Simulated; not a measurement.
**Cl2HOSi with multiplicity 2: molecular dynamics**

Aim: follow the molecule's vibrations and see whether its bonds hold. The start is relaxed first. Runs: 244 steps of 1 fs under a Langevin thermostat at 400 K; 40 steps of 2 fs at constant energy, with velocities drawn for 400 K; 266 steps of 0.5 fs under a Langevin thermostat at 1500 K. SMILES of the start: O[Si](Cl)Cl.

Program: an electronic-structure code. Level of theory: UKS PBE/STO-3G. These are calculated values, not measurements.

### Step 1. Starting point

Bond lengths: O1–Si2 1.625 Å, Si2–Cl3 2.040 Å, Si2–Cl4 2.014 Å, O1–H5 0.955 Å. Angles: O1–Si2–Cl3 108.8°, O1–Si2–Cl4 104.5°, Cl3–Si2–Cl4 112.5°, Si2–O1–H5 124.3°.

Structure file:

```xyz
5

O    -0.1001    1.1619   -0.1108
Si   -0.4148   -0.3577    0.3719
Cl    1.3527   -1.3286    0.6819
Cl   -1.4775   -1.1582   -1.1399
H     0.6396    1.6825    0.1968
```

### Step 2. Relaxing the start

The input, input.yaml:

```yaml
crystal:
  periodic: [false, false, false]
  atoms:
    - { symbol: O, position_ang: [-0.10005, 1.16192, -0.11078] }
    - { symbol: Si, position_ang: [-0.41479, -0.35771, 0.37193] }
    - { symbol: Cl, position_ang: [1.35273, -1.3286, 0.68195] }
    - { symbol: Cl, position_ang: [-1.47754, -1.15816, -1.1399] }
    - { symbol: H, position_ang: [0.63964, 1.68255, 0.19679] }
magnetization:
  spin_polarized: true
  initial_magnetization: 1
basis:
  gaussian: { orbitals: STO-3G }
hamiltonian:
  xc: pbe
relax:
  f_tol: 0.02
  max_steps: 40
```

Launch:

```console
$ dft run input.yaml --threads 1 --pin off --max-ram 2048MiB --backend cpu --events-out ev --progress --plain --runs-dir out
```

The program printed, cut to the lines that bear on the results:

```text
Warning: RAYON_NUM_THREADS=1 ignored (pool sized by the plan → 1); use --threads N
[...]
Functional definition: PBE
[...]
423 factors; integrals over basis functions are off by at most 1.2e-5 eV
[...]
mean field -34577.38976262 eV, -1270.6956363796 hartree, gradient 3.8e-5 eV, S^2 0.750673; 0 other end points of the search recorded, 0 dependent functions left out
[...]
reference -34577.38978116 eV, -1270.6956370612 hartree; 29, 28 occupied and 4, 5 virtual orbitals, 423 factors
relax step   1: F+E_penalty+E_count = -34577.38976262 eV  Δ(F+E_penalty+E_count) = +0.000e0 eV  max|allowed force component| = 3.164e0 eV/Å  Δτ_max = 0.0000 Å  (22 SCF iters, accepted)
[...]
relax step   6: F+E_penalty+E_count = -34578.09617158 eV  Δ(F+E_penalty+E_count) = -1.787e-3 eV  max|allowed force component| = 1.422e-1 eV/Å  Δτ_max = 0.0290 Å  (26 SCF iters, accepted)
[...]
relax step   7: F+E_penalty+E_count = -34578.09797902 eV  Δ(F+E_penalty+E_count) = -1.807e-3 eV  max|allowed force component| = 1.950e-2 eV/Å  Δτ_max = 0.0251 Å  (26 SCF iters, accepted)
423 factors; integrals over basis functions are off by at most 1.4e-5 eV
[...]
mean field -34578.09797902 eV, -1270.7216628524 hartree, gradient 2.4e-5 eV, S^2 0.751164; 1 other end points of the search recorded, 0 dependent functions left out
[...]
reference -34578.09799720 eV, -1270.7216635203 hartree; 29, 28 occupied and 4, 5 virtual orbitals, 423 factors
Total energy: -34578.09799720 eV, -1270.7216635203 hartree
Atom 0 at    -0.106818     1.239063    -0.250621 Å, force     0.019498     0.018288     0.003072 eV/Å
Atom 1 at    -0.465858    -0.303612     0.432292 Å, force    -0.005226    -0.003634     0.018956 eV/Å
Atom 2 at     1.423133    -1.314816     0.671982 Å, force     0.007585     0.005469    -0.000048 eV/Å
Atom 3 at    -1.529867    -1.222807    -1.172430 Å, force    -0.009524    -0.006252    -0.013286 eV/Å
Atom 4 at     0.679401     1.602173     0.318768 Å, force    -0.012333    -0.013872    -0.008694 eV/Å
Dipole moment:     0.000470     0.598600     0.442494 e Å
```

It took 24 s on 1 thread of Arm Neoverse N1, shared host; peak memory 0.13 GiB.

The steps of the relaxation:

```
step  energy from step 1 (eV)  largest force component (eV/Å)
   1                   0.0000                          3.1642
   2                  -0.5472                          1.3410
   3                  -0.6260                          0.8500
   4                  -0.6712                          1.0925
   5                  -0.7046                          0.2944
   6                  -0.7064                          0.1422
   7                  -0.7082                          0.0195
```

Step 1 is the start.

After: Bond lengths: O1–Si2 1.725 Å, Si2–Cl3 2.156 Å, Si2–Cl4 2.134 Å, O1–H5 1.036 Å. Angles: O1–Si2–Cl3 106.3°, O1–Si2–Cl4 101.0°, Cl3–Si2–Cl4 108.6°, Si2–O1–H5 104.7°.

### Step 3. Run 1

244 steps of 1 fs under a Langevin thermostat at 400 K, from the relaxed start.

The input, input.yaml:

```yaml
crystal:
  periodic: [false, false, false]
  atoms:
    - { symbol: O, position_ang: [-0.106818, 1.239063, -0.250621] }
    - { symbol: Si, position_ang: [-0.465858, -0.303612, 0.432292] }
    - { symbol: Cl, position_ang: [1.423133, -1.314816, 0.671982] }
    - { symbol: Cl, position_ang: [-1.529867, -1.222807, -1.17243] }
    - { symbol: H, position_ang: [0.679401, 1.602173, 0.318768] }
magnetization:
  spin_polarized: true
  initial_magnetization: 1
basis:
  gaussian: { orbitals: STO-3G }
hamiltonian:
  xc: pbe
md:
  timestep: 1.0
  n_steps: 244
  ensemble: nvt_langevin
  temperature: 400.0
  initial_velocities: maxwell_boltzmann
  seed: 373259
  friction: 0.001
```

Launch:

```console
$ dft run input.yaml --threads 1 --pin off --max-ram 2048MiB --backend cpu --events-out ev --progress --plain --runs-dir out
```

The program printed, cut to the lines that bear on the results:

```text
Warning: RAYON_NUM_THREADS=1 ignored (pool sized by the plan → 1); use --threads N
[...]
[... 1 set-up line as earlier in the session ...]
[...]
420 factors; integrals over basis functions are off by at most 1.2e-5 eV
[...]
mean field -34578.09796634 eV, -1270.7216623863 hartree, gradient 5.2e-6 eV, S^2 0.751164; 0 other end points of the search recorded, 0 dependent functions left out
[...]
reference -34578.09798447 eV, -1270.7216630525 hartree; 29, 28 occupied and 4, 5 virtual orbitals, 420 factors
md step     0: t =     0.00 fs  T =   320.0 K  F+E_penalty+E_count = -34578.09796634 eV  E_kin = 0.206816 eV  (25 SCF iters)
[...]
md step    30: t =    30.00 fs  T =   169.2 K  F+E_penalty+E_count = -34578.00565280 eV  E_kin = 0.109349 eV  (25 SCF iters)
[...]
md step    60: t =    60.00 fs  T =   283.3 K  F+E_penalty+E_count = -34578.05689881 eV  E_kin = 0.183111 eV  (26 SCF iters)
[...]
md step    90: t =    90.00 fs  T =   183.3 K  F+E_penalty+E_count = -34578.02239850 eV  E_kin = 0.118478 eV  (28 SCF iters)
[...]
md step   118: t =   118.00 fs  T =   141.8 K  F+E_penalty+E_count = -34577.98212003 eV  E_kin = 0.091664 eV  (22 SCF iters)
md step   119: t =   119.00 fs  T =   179.1 K  F+E_penalty+E_count = -34578.01165205 eV  E_kin = 0.115767 eV  (28 SCF iters)
```

### Step 4. More of the same log: dynamics from the start

The log, continued, cut to the lines that bear on the results:

```text
md step   120: t =   120.00 fs  T =   196.0 K  F+E_penalty+E_count = -34578.01958616 eV  E_kin = 0.126662 eV  (24 SCF iters)
[...]
md step   151: t =   151.00 fs  T =   215.5 K  F+E_penalty+E_count = -34578.02097958 eV  E_kin = 0.139282 eV  (27 SCF iters)
[...]
md step   182: t =   182.00 fs  T =   186.5 K  F+E_penalty+E_count = -34577.99745246 eV  E_kin = 0.120548 eV  (27 SCF iters)
[...]
md step   213: t =   213.00 fs  T =   215.6 K  F+E_penalty+E_count = -34578.00916889 eV  E_kin = 0.139330 eV  (26 SCF iters)
[...]
md step   243: t =   243.00 fs  T =   167.9 K  F+E_penalty+E_count = -34577.99292858 eV  E_kin = 0.108494 eV  (27 SCF iters)
[...]
md step   244: t =   244.00 fs  T =   173.5 K  F+E_penalty+E_count = -34577.99163434 eV  E_kin = 0.112110 eV  (24 SCF iters)
Total energy: -34577.99165258 eV, -1270.7177554277 hartree
Atom 0 at    -0.589635     0.871307    -0.019199 Å, force     0.333353     1.625453     0.008780 eV/Å
Atom 1 at    -0.373587    -0.780028     0.245718 Å, force     0.467634    -0.535446     1.641822 eV/Å
Atom 2 at     1.737781    -1.179081     0.385168 Å, force     0.122446     0.046510    -0.099110 eV/Å
Atom 3 at    -1.164639    -1.754285    -1.416250 Å, force    -0.343154    -0.240532    -0.943270 eV/Å
Atom 4 at     0.047168     1.418279     0.624808 Å, force    -0.580279    -0.895985    -0.608221 eV/Å
Dipole moment:    -0.193409     0.516344     0.471919 e Å
```

Wall time 11 min (1 thread of Arm Neoverse N1, shared host); peak memory 0.1 GiB.

### Step 5. The trajectory

The trajectory, every 18 steps (energies from step 0):

```
time (fs)  T (K)  potential energy change (meV/atom)
      0.0    320                                 0.0
     18.0    200                                11.4
     36.0    184                                17.4
     54.0    162                                20.4
     72.0    186                                19.4
     90.0    183                                15.1
    108.0    203                                12.5
    126.0    190                                16.5
    144.0    142                                26.2
    162.0    128                                22.2
    180.0    131                                28.0
    198.0    255                                16.3
    216.0    226                                13.8
    234.0    185                                16.1
    244.0    173                                21.3
```

time (fs), T (K) and a bar:
```
      0.0        320 ##############################
     11.0        129 #####
     21.0         89 
     32.0        231 ##################
     42.0        210 ################
     53.0        123 ####
     64.0        273 ########################
     74.0        261 ######################
     85.0        117 ####
     95.0        180 ############
    106.0        246 ####################
    117.0        108 ##
    127.0        203 ###############
    138.0        309 #############################
    149.0        135 ######
    159.0        163 ##########
    170.0        277 ########################
    180.0        131 #####
    191.0        172 ###########
    202.0        268 #######################
    212.0        220 #################
    223.0        105 ##
    233.0        207 ###############
    244.0        173 ###########
```

Maxima of the velocity power spectrum (cm⁻¹, relative height; resolution about 270 cm⁻¹): 550 (26), 1090 (83), 3620 (39).

### Step 6. Positions and forces

Positions (Å) and forces (eV/Å):

```xyz
5
time_fs=30.0 T=169 dE=0.0923
O    -0.159    1.162   -0.219   -1.609   -0.375   -1.420
Si   -0.499   -0.343    0.491    0.010   -0.486   -0.315
Cl    1.445   -1.260    0.615    0.088   -0.161    0.196
Cl   -1.489   -1.246   -1.184   -0.049   -0.021    0.200
H     0.495    1.628    0.359    1.560    1.043    1.340
5
time_fs=61.0 T=263 dE=0.0603
O    -0.287    1.189   -0.127    1.455    0.525    0.792
Si   -0.472   -0.440    0.437    0.441    0.409    0.599
Cl    1.523   -1.260    0.601   -0.105    0.051   -0.057
Cl   -1.466   -1.302   -1.195   -0.356   -0.367   -0.583
H     0.590    1.553    0.388   -1.434   -0.618   -0.752
5
time_fs=92.0 T=219 dE=0.0419
O    -0.385    1.165   -0.092   -0.385   -0.963   -0.264
Si   -0.414   -0.499    0.445   -0.490    0.400   -0.504
Cl    1.596   -1.261    0.593   -0.018    0.099   -0.124
Cl   -1.449   -1.407   -1.237    0.387    0.231    0.461
H     0.311    1.633    0.493    0.505    0.232    0.430
5
time_fs=122.0 T=211 dE=0.0584
O    -0.430    1.068   -0.075   -0.795   -0.258   -1.133
Si   -0.433   -0.566    0.401    0.390   -0.064    1.021
Cl    1.615   -1.262    0.555   -0.123    0.108   -0.086
Cl   -1.360   -1.475   -1.235   -0.308   -0.341   -0.707
H     0.150    1.578    0.569    0.836    0.555    0.905
5
time_fs=152.0 T=196 dE=0.0850
O    -0.443    0.998   -0.103    0.323    1.374    0.222
Si   -0.432   -0.606    0.457    0.213   -0.738   -0.530
Cl    1.645   -1.242    0.459   -0.189    0.082    0.141
Cl   -1.297   -1.562   -1.304    0.175    0.305    0.624
H     0.144    1.639    0.501   -0.521   -1.024   -0.456
5
time_fs=183.0 T=219 dE=0.0760
O    -0.449    0.996   -0.066   -0.213   -0.487   -0.064
Si   -0.428   -0.704    0.382    0.506    1.299    0.675
Cl    1.651   -1.206    0.399    0.317   -0.078    0.132
Cl   -1.200   -1.622   -1.318   -0.593   -0.466   -0.907
H     0.383    1.439    0.368   -0.017   -0.268    0.165
5
time_fs=214.0 T=246 dE=0.0720
O    -0.491    0.995   -0.015   -0.824   -1.242   -0.677
Si   -0.393   -0.725    0.349   -0.070    0.384   -0.602
Cl    1.710   -1.200    0.381   -0.043    0.068    0.059
Cl   -1.187   -1.745   -1.415    0.214    0.564    0.610
H     0.213    1.446    0.564    0.723    0.227    0.610
5
time_fs=244.0 T=173 dE=0.1063
O    -0.590    0.871   -0.019    0.333    1.625    0.009
Si   -0.374   -0.780    0.246    0.468   -0.535    1.642
Cl    1.738   -1.179    0.385    0.122    0.046   -0.099
Cl   -1.165   -1.754   -1.416   -0.343   -0.240   -0.943
H     0.047    1.418    0.625   -0.580   -0.896   -0.608
```

On run 1: Against a set 400 K the second half averages 193 K with a spread of 48 K; 19 meV/atom has gone into potential energy, and a thermostat that acts over some 1000 fs has not made it up in 244 fs. The bonds all hold.

### Step 7. Run 2

40 steps of 2 fs at constant energy, with velocities drawn for 400 K, from the relaxed start.

Changes to input.yaml since step 3:

```diff
@@ -16,8 +16,7 @@
 md:
-  timestep: 1.0
-  n_steps: 244
-  ensemble: nvt_langevin
+  timestep: 2.0
+  n_steps: 40
+  ensemble: nve
   temperature: 400.0
   initial_velocities: maxwell_boltzmann
-  seed: 373259
-  friction: 0.001
+  seed: 321497
```

Launch:

```console
$ dft run input.yaml --threads 1 --pin off --max-ram 2048MiB --backend cpu --events-out ev --progress --plain --runs-dir out
```

The program printed, cut to the lines that bear on the results:

```text
Warning: RAYON_NUM_THREADS=1 ignored (pool sized by the plan → 1); use --threads N
[...]
[... 1 set-up line as earlier in the session ...]
[...]
420 factors; integrals over basis functions are off by at most 1.2e-5 eV
[...]
mean field -34578.09796634 eV, -1270.7216623863 hartree, gradient 5.2e-6 eV, S^2 0.751164; 0 other end points of the search recorded, 0 dependent functions left out
[...]
reference -34578.09798447 eV, -1270.7216630525 hartree; 29, 28 occupied and 4, 5 virtual orbitals, 420 factors
md step     0: t =     0.00 fs  T =   400.0 K  F+E_penalty+E_count = -34578.09796634 eV  E_kin = 0.155112 eV  conserved = -34577.94285434 eV  (25 SCF iters)
[...]
md step    10: t =    20.00 fs  T =   152.2 K  F+E_penalty+E_count = -34577.99824218 eV  E_kin = 0.059037 eV  conserved = -34577.93920494 eV  (27 SCF iters)
[...]
md step    20: t =    40.00 fs  T =    64.5 K  F+E_penalty+E_count = -34577.96182500 eV  E_kin = 0.025024 eV  conserved = -34577.93680137 eV  (27 SCF iters)
[...]
md step    30: t =    60.00 fs  T =   297.6 K  F+E_penalty+E_count = -34578.05635141 eV  E_kin = 0.115419 eV  conserved = -34577.94093261 eV  (25 SCF iters)
[...]
md step    39: t =    78.00 fs  T =   232.6 K  F+E_penalty+E_count = -34578.02724932 eV  E_kin = 0.090183 eV  conserved = -34577.93706674 eV  (24 SCF iters)
[...]
md step    40: t =    80.00 fs  T =   240.1 K  F+E_penalty+E_count = -34578.03499646 eV  E_kin = 0.093095 eV  conserved = -34577.94190130 eV  (24 SCF iters)
Total energy: -34578.03501491 eV, -1270.7193489641 hartree
Atom 0 at    -0.118665     1.314492    -0.215983 Å, force    -0.231774    -0.146326    -0.453345 eV/Å
Atom 1 at    -0.465807    -0.265875     0.386424 Å, force     0.646908     0.240134     1.016313 eV/Å
Atom 2 at     1.401797    -1.351164     0.659789 Å, force    -0.195301     0.249033    -0.062629 eV/Å
Atom 3 at    -1.498447    -1.255336    -1.143524 Å, force    -0.295924    -0.106751    -0.650703 eV/Å
Atom 4 at     0.511365     1.775816     0.459229 Å, force     0.076090    -0.236091     0.150365 eV/Å
Dipole moment:    -0.061686     0.664366     0.416677 e Å
```

Run time: 1.9 min. Hardware: 1 thread of Arm Neoverse N1, shared host; peak memory 0.1 GiB.

### Step 8. What the atoms did

The trajectory, every 2 steps (energies from step 0):

```
time (fs)  T (K)  potential energy change (meV/atom)  total energy change (meV/atom)
      0.0    400                                 0.0                            0.00
      4.0    332                                 5.5                            0.20
      8.0    238                                13.0                            0.47
     12.0    228                                13.5                            0.24
     16.0    203                                15.8                            0.54
     20.0    152                                19.9                            0.73
     24.0    150                                20.3                            0.90
     28.0    197                                16.6                            0.84
     32.0    172                                18.6                            0.93
     36.0     87                                25.6                            1.32
     40.0     65                                27.2                            1.21
     44.0    130                                22.0                            1.09
     48.0    159                                19.7                            0.96
     52.0    172                                18.6                            0.95
     56.0    229                                14.1                            0.78
     60.0    298                                 8.3                            0.38
     64.0    257                                11.5                            0.47
     68.0    175                                17.9                            0.37
     72.0    180                                17.4                            0.32
     76.0    236                                12.9                            0.13
     80.0    240                                12.6                            0.19
```

time (fs), T (K) and a bar:
```
      0.0        400 ##############################
      4.0        332 ########################
      6.0        263 #################
     10.0        216 #############
     14.0        213 #############
     18.0        179 ##########
     20.0        152 #######
     24.0        150 #######
     28.0        197 ###########
     32.0        172 #########
     34.0        145 ######
     38.0         76 
     42.0        107 ###
     46.0        163 ########
     48.0        159 ########
     52.0        172 #########
     56.0        229 ##############
     60.0        298 #####################
     62.0        292 ####################
     66.0        202 ############
     70.0        150 #######
     74.0        195 ###########
     76.0        236 ###############
     80.0        240 ###############
```

### Step 9. Snapshots as a file

Positions (Å) and forces (eV/Å):

```xyz
5
time_fs=10.0 T=216 dE=0.0769
O    -0.150    1.232   -0.292   -0.345   -0.583    0.111
Si   -0.488   -0.306    0.444    0.479    0.252    0.278
Cl    1.420   -1.332    0.662   -0.250    0.221    0.006
Cl   -1.490   -1.197   -1.151   -0.626   -0.583   -0.676
H     0.678    1.487    0.248    0.742    0.692    0.281
5
time_fs=20.0 T=152 dE=0.0997
O    -0.174    1.212   -0.308   -0.639   -0.229   -0.343
Si   -0.493   -0.300    0.467    1.067    0.571    0.452
Cl    1.411   -1.343    0.651   -0.246    0.222    0.069
Cl   -1.466   -1.187   -1.146   -0.733   -0.622   -0.750
H     0.661    1.659    0.068    0.551    0.058    0.574
5
time_fs=30.0 T=207 dE=0.0761
O    -0.197    1.199   -0.327    0.629    0.643    0.270
Si   -0.467   -0.279    0.503   -0.086   -0.296   -0.480
Cl    1.396   -1.349    0.643    0.118    0.100    0.151
Cl   -1.460   -1.192   -1.160   -0.288   -0.223    0.145
H     0.619    1.675    0.122   -0.373   -0.225   -0.086
5
time_fs=40.0 T=65 dE=0.1361
O    -0.203    1.208   -0.336    1.127    0.720    1.054
Si   -0.443   -0.267    0.522   -1.010   -0.599   -1.256
Cl    1.385   -1.352    0.639    0.466   -0.052    0.190
Cl   -1.462   -1.203   -1.171    0.050    0.067    0.718
H     0.543    1.683    0.252   -0.633   -0.135   -0.705
5
time_fs=50.0 T=171 dE=0.0912
O    -0.182    1.234   -0.314    0.173    0.294    0.185
Si   -0.449   -0.270    0.501   -0.346    0.226   -0.789
Cl    1.385   -1.356    0.640    0.360   -0.033    0.157
Cl   -1.464   -1.213   -1.163    0.039    0.121    0.435
H     0.447    1.869    0.227   -0.226   -0.608    0.011
5
time_fs=60.0 T=298 dE=0.0416
O    -0.163    1.261   -0.290   -0.339   -0.325   -0.299
Si   -0.467   -0.268    0.452    0.322    0.139    0.098
Cl    1.393   -1.361    0.645   -0.053    0.192    0.082
Cl   -1.466   -1.221   -1.145   -0.289   -0.166   -0.274
H     0.392    1.816    0.367    0.359    0.161    0.392
5
time_fs=70.0 T=150 dE=0.1035
O    -0.144    1.288   -0.260   -0.345   -0.454   -0.322
Si   -0.476   -0.263    0.407    0.528   -0.301    0.680
Cl    1.401   -1.360    0.652   -0.309    0.341    0.000
Cl   -1.475   -1.233   -1.134   -0.545   -0.413   -0.795
H     0.396    1.662    0.518    0.671    0.827    0.437
5
time_fs=80.0 T=240 dE=0.0630
O    -0.119    1.315   -0.216   -0.232   -0.146   -0.453
Si   -0.466   -0.266    0.386    0.647    0.240    1.016
Cl    1.402   -1.351    0.660   -0.195    0.249   -0.063
Cl   -1.498   -1.255   -1.143   -0.296   -0.107   -0.651
H     0.511    1.776    0.459    0.076   -0.236    0.150
```

On run 2: The temperature starts at 400 K and averages 196 K in the second half, where it ranges from 65 to 298 K; a mean near half the start is what vibrations about a minimum give, since they share energy equally between motion and strain. The total energy strays from its start by at most 1.32 meV/atom, 8.4 % of the mean kinetic energy, which is poor: the step of 2 fs is too long for the fastest motion. No bond forms or breaks.

[end of part 1 of 2]
